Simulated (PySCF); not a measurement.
**B3LYP/STO-3G run of GaH2F (SMILES [H][Ga]([H])[F])**

What is the vertical singlet–triplet gap of GaH2F at B3LYP/STO-3G? The job is set up through a Python script.

Program for the calculation: PySCF 2.14.0.

31 further runs of the same task are left out: 21 that didn't finish, 10 set aside as unsound or not needed.

**1. The system as given**

GaH2F: 4 atoms, total charge 0, spin state singlet. As SMILES, `[H][Ga]([H])[F]`. Geometry: a GFN2-xTB relaxation, a rough one for these elements and not checked as a minimum.

Bond lengths: Ga1–F4 1.732 Å, Ga1–H2 1.543 Å, Ga1–H3 1.543 Å. Angles: H2–Ga1–F4 115.6°, H3–Ga1–F4 115.6°, H2–Ga1–H3 128.8°.

**2. A single-point energy at B3LYP/STO-3G**

File input.py:

```python
from pyscf import gto, dft

mol = gto.Mole()
mol.atom = 'Ga 0.051230 0.085260 0.000790; H 1.586900 -0.059960 0.013870; H -0.797470 1.373580 -0.018980; F -0.840670 -1.398880 0.004310'
mol.spin = 0
mol.max_memory = 1860
mol.basis = 'sto-3g'
mol.charge = 0
mol.verbose = 3
mol.build()

ks = dft.RKS(mol, xc='b3lyp')
ks.conv_tol = 1e-10
ks.grids.level = 5
ks.kernel()
if not ks.converged:
    ks = ks.newton().run(ks.mo_coeff, ks.mo_occ)

energy = ks.e_tot
print('Final energy', energy)
```

On the command line:

```
$ OMP_NUM_THREADS=1 python input.py
```

The program printed:

```text
converged SCF energy = -2001.78779950853
Final energy -2001.7877995085269
```

It took 4.5 s on 1 thread of Arm Neoverse V2, shared host; peak memory 0.22 GiB.

**3. The triplet at the same level**

File input.py:

```python
from pyscf import gto, dft

mol = gto.M(
    atom='Ga 0.051230 0.085260 0.000790; H 1.586900 -0.059960 0.013870; H -0.797470 1.373580 -0.018980; F -0.840670 -1.398880 0.004310',
    basis='sto-3g',
    max_memory=1860,
    verbose=4,
    spin=2,
)

calc0 = dft.UKS(mol)
calc0.xc = 'b3lyp'
calc0.conv_tol = 1e-10
calc0.grids.level = 5
calc0.kernel()
if not calc0.converged:
    calc0 = calc0.newton().run(calc0.mo_coeff, calc0.mo_occ)

etot = calc0.e_tot
print('Final energy', etot)
```

On the command line:

```
$ OMP_NUM_THREADS=1 python input.py
```

The program printed:

```text
PySCF version 2.14.0

[INPUT] num. atoms = 4
[INPUT] num. electrons = 42
[INPUT] charge = 0
[INPUT] spin (= nelec alpha-beta = 2S) = 2
[INPUT] symmetry False subgroup None
[INPUT] Mole.unit = angstrom
[INPUT] Symbol           X                Y                Z      unit          X                Y                Z       unit  Magmom
[INPUT]  1 Ga     0.051230000000   0.085260000000   0.000790000000 AA    0.096810669361   0.161118049380   0.001492883638 Bohr   0.0
[INPUT]  2 H      1.586900000000  -0.059960000000   0.013870000000 AA    2.998806387072  -0.113307978429   0.026210501348 Bohr   0.0
[INPUT]  3 H     -0.797470000000   1.373580000000  -0.018980000000 AA   -1.506999892557   2.595690010180  -0.035867001844 Bohr   0.0
[INPUT]  4 F     -0.840670000000  -1.398880000000   0.004310000000 AA   -1.588636061138  -2.643500081132   0.008144719597 Bohr   0.0

[... 41 lines left out ...]
[... the frontier-level lines of each cycle are left out ...]
[... 23 lines left out ...]
[... 11 lines left out ...]
[... 11 lines left out ...]
[... 11 lines left out ...]
[... 11 lines left out ...]
[... 5 lines left out ...]

cycle= 15 E= -2001.76671586457  delta_E= -7.91e-09  |g|= 7.69e-06  |ddm|= 0.000804


cycle= 16 E= -2001.76671586588  delta_E= -1.31e-09  |g|= 1.08e-06  |ddm|= 0.000429


cycle= 17 E= -2001.7667158659  delta_E= -2.14e-11  |g|= 5.6e-07  |ddm|= 3.63e-05


Extra cycle  E= -2001.76671586589  delta_E= 6.82e-12  |g|= 1.41e-06  |ddm|= 2.97e-06
converged SCF energy = -2001.76671586589  <S^2> = 2.0031726  2S+1 = 3.0021143
Final energy -2001.7667158658942
```

Run time: 6.9 s. Hardware: 1 thread of Arm Neoverse V2, shared host; peak memory 0.23 GiB.

**4. Outcome**

At B3LYP/STO-3G:

| quantity | value |
| --- | --- |
| singlet: total energy | -2001.78780 Eh |
| singlet: dipole moment | 0.26 D |
| singlet: HOMO energy | -1.96 eV |
| singlet: LUMO energy | 0.38 eV |
| singlet: HOMO–LUMO gap | 2.34 eV |
| triplet: total energy | -2001.76672 Eh |
| triplet: dipole moment | 0.12 D |
| triplet: HOMO energy (highest over α and β) | -2.44 eV |
| triplet: ⟨S²⟩ | 2.003 |
| vertical energy of the triplet above the singlet | 0.574 eV |

**Reading.** At this shape the triplet lies 0.57 eV (13.2 kcal/mol) above the singlet. In a minimal basis such a difference can be off by several eV, whatever the method. Mulliken charges (singlet) run from -0.13 on F4 to +0.25 on Ga1. Mulliken charges (triplet) run from -0.11 on F4 to +0.13 on Ga1; they depend strongly on the basis.
